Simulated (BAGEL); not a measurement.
**TiF4 (SMILES [F][Ti]([F])([F])[F]): HF/def2-SVP (density fitting with qzvpp-jkfit)**

What is the energy change on altering one bond length of TiF4 at HF/def2-SVP (density fitting with qzvpp-jkfit)? 

The calculation is run with BAGEL 1.2.2.

6 further runs of the same task are left out: 6 that didn't finish.

### 1 Starting point

TiF4 has 5 atoms, charge 0, and is taken as a singlet. SMILES: `[F][Ti]([F])([F])[F]`. The shape is that of a PBE0-D4/def2-TZVP optimisation.

Bond lengths: F1–Ti2 1.740 Å, Ti2–F3 1.740 Å, Ti2–F4 1.740 Å, Ti2–F5 1.740 Å. Angles: F1–Ti2–F3 109.5°, F1–Ti2–F4 109.5°, F1–Ti2–F5 109.5°, F3–Ti2–F4 109.5°, F3–Ti2–F5 109.5°, F4–Ti2–F5 109.5°.

### 2 A single-point energy at HF/def2-SVP (density fitting with qzvpp-jkfit)

The input, input.json:

```json
{ "bagel": [

{
  "title": "molecule",
  "basis": "svp",
  "df_basis": "qzvpp-jkfit",
  "angstrom": true,
  "geometry": [
    { "atom": "F", "xyz": [    0.175050,   -0.756690,    1.556510 ] },
    { "atom": "Ti", "xyz": [   -0.000010,    0.000040,    0.000020 ] },
    { "atom": "F", "xyz": [   -1.250130,    1.207040,    0.079520 ] },
    { "atom": "F", "xyz": [   -0.427660,   -1.200750,   -1.183680 ] },
    { "atom": "F", "xyz": [    1.502740,    0.750380,   -0.452370 ] }
  ]
},
{ "title": "hf" },
{ "title": "print", "file": "orbitals.molden", "orbitals": true }

]}
```

On the command line:

```
$ BAGEL_NUM_THREADS=1 BAGEL input.json > input.out
```

Log:

```text
* using 1 threads per process

  ===============================================================
  ===============================================================

  *** Geometry ***

  { "atom" : "F", "xyz" : [      0.330797,     -1.429937,      2.941378 ] },
  { "atom" : "Ti", "xyz" : [     -0.000019,      0.000076,      0.000038 ] },
  { "atom" : "F", "xyz" : [     -2.362403,      2.280975,      0.150271 ] },
  { "atom" : "F", "xyz" : [     -0.808160,     -2.269089,     -2.236831 ] },
  { "atom" : "F", "xyz" : [      2.839767,      1.418013,     -0.854855 ] },

  Number of auxiliary basis functions:      572

  Since a DF basis is specified, we compute 2- and 3-index integrals:
    o Being stored without compression. Storage requirement is 0.035 GB

  Number of basis functions:       87
  Number of electrons      :       58

    * METHOD: MOLECULE                             0.23

  *** RHF ***

  === Nuclear Repulsion ===
   331.4691484479

      * DIIS with orbital gradients will be used.

  === RHF iteration (svp) ===
      0      -1245.32576671          0.03131156           0.08
      1      -1244.97833549          0.04760337           0.08
      2      -1245.97475157          0.00245629           0.08
      3      -1245.97929427          0.00043042           0.07
      4      -1245.97951778          0.00013898           0.07
      5      -1245.97955816          0.00004819           0.08
      6      -1245.97956453          0.00001439           0.08
      7      -1245.97956501          0.00000475           0.08
      8      -1245.97956502          0.00000093           0.08
      9      -1245.97956502          0.00000016           0.08
     10      -1245.97956502          0.00000004           0.13
     11      -1245.97956502          0.00000001           0.11
     12      -1245.97956502          0.00000001           0.11
    * SCF iteration converged.

    * Permanent dipole moment:
           (    0.000022,    -0.000157,    -0.000082) a.u.

    * METHOD: HF                                   1.30

    * METHOD: PRINT                                0.01

  ===============================================================
```

Run time: 1.7 s. Hardware: 1 thread of Intel Xeon 6975P-C (Granite Rapids), shared host; peak memory 0.15 GiB.

### 3 The distorted shape, same level

The input, hf.json:

```json
{ "bagel" : [

{
  "title" : "molecule",
  "basis" : "svp",
  "df_basis" : "qzvpp-jkfit",
  "angstrom" : true,
  "geometry" : [
    { "atom" : "F", "xyz" : [       0.239186,      -0.576604,       1.734033 ] },
    { "atom" : "Ti", "xyz" : [       0.064126,       0.180126,       0.177543 ] },
    { "atom" : "F", "xyz" : [      -1.185994,       1.387126,       0.257043 ] },
    { "atom" : "F", "xyz" : [      -0.427660,      -1.200750,      -1.183680 ] },
    { "atom" : "F", "xyz" : [       1.566876,       0.930466,      -0.274847 ] }
  ]
},

{ "title" : "hf" },

{ "title" : "print", "file" : "orbitals.molden", "orbitals" : true }

]}
```

On the command line:

```
$ BAGEL_NUM_THREADS=1 BAGEL hf.json > hf.out
```

Log:

```text
* using 1 threads per process

  ===============================================================
  ===============================================================

  *** Geometry ***

  { "atom" : "F", "xyz" : [      0.451996,     -1.089624,      3.276847 ] },
  { "atom" : "Ti", "xyz" : [      0.121181,      0.340389,      0.335508 ] },
  { "atom" : "F", "xyz" : [     -2.241204,      2.621288,      0.485741 ] },
  { "atom" : "F", "xyz" : [     -0.808160,     -2.269089,     -2.236831 ] },
  { "atom" : "F", "xyz" : [      2.960967,      1.758326,     -0.519386 ] },

  Number of auxiliary basis functions:      572

  Since a DF basis is specified, we compute 2- and 3-index integrals:
    o Being stored without compression. Storage requirement is 0.035 GB

  Number of basis functions:       87
  Number of electrons      :       58

    * METHOD: MOLECULE                             0.23

  *** RHF ***

  === Nuclear Repulsion ===
   320.4049655069

      * DIIS with orbital gradients will be used.

  === RHF iteration (svp) ===
      0      -1245.25419743          0.03155681           0.09
      1      -1244.47326936          0.05868566           0.08
      2      -1245.93609528          0.00357003           0.08
      3      -1245.94504570          0.00067471           0.08
      4      -1245.94548007          0.00031242           0.08
      5      -1245.94558092          0.00012568           0.08
      6      -1245.94561191          0.00004327           0.08
      7      -1245.94561659          0.00001224           0.08
      8      -1245.94561697          0.00000393           0.08
      9      -1245.94561699          0.00000109           0.08
     10      -1245.94561699          0.00000025           0.08
     11      -1245.94561699          0.00000011           0.08
     12      -1245.94561699          0.00000004           0.08
     13      -1245.94561699          0.00000001           0.08
     14      -1245.94561699          0.00000001           0.08
    * SCF iteration converged.

    * Permanent dipole moment:
           (   -0.154170,    -0.433098,    -0.426865) a.u.

    * METHOD: HF                                   1.37

    * METHOD: PRINT                                0.01

  ===============================================================
```

Run time: 1.8 s. Hardware: 1 thread of Intel Xeon 6975P-C (Granite Rapids), shared host; peak memory 0.15 GiB.

### 4 Results

Level: HF/def2-SVP (density fitting with qzvpp-jkfit).

| quantity | value |
| --- | --- |
| first shape: total energy | -1245.97957 Eh |
| first shape: dipole moment | 0.00 D |
| first shape: HOMO energy | -18.07 eV |
| first shape: LUMO energy | 0.74 eV |
| first shape: HOMO–LUMO gap | 18.81 eV |
| distorted shape: total energy | -1245.94562 Eh |
| distorted shape: dipole moment | 1.59 D |
| distorted shape: HOMO energy | -16.51 eV |
| distorted shape: LUMO energy | -0.29 eV |
| distorted shape: HOMO–LUMO gap | 16.22 eV |
| energy change with the Ti2–F4 bond stretched from 1.740 to 2.000 Å | 0.924 eV |

What this shows: With the Ti2–F4 bond stretched from 1.740 to 2.000 Å the energy rises by 0.92 eV (89.1 kJ/mol). The first shape isn't relaxed at this level, so the change isn't measured from a minimum.
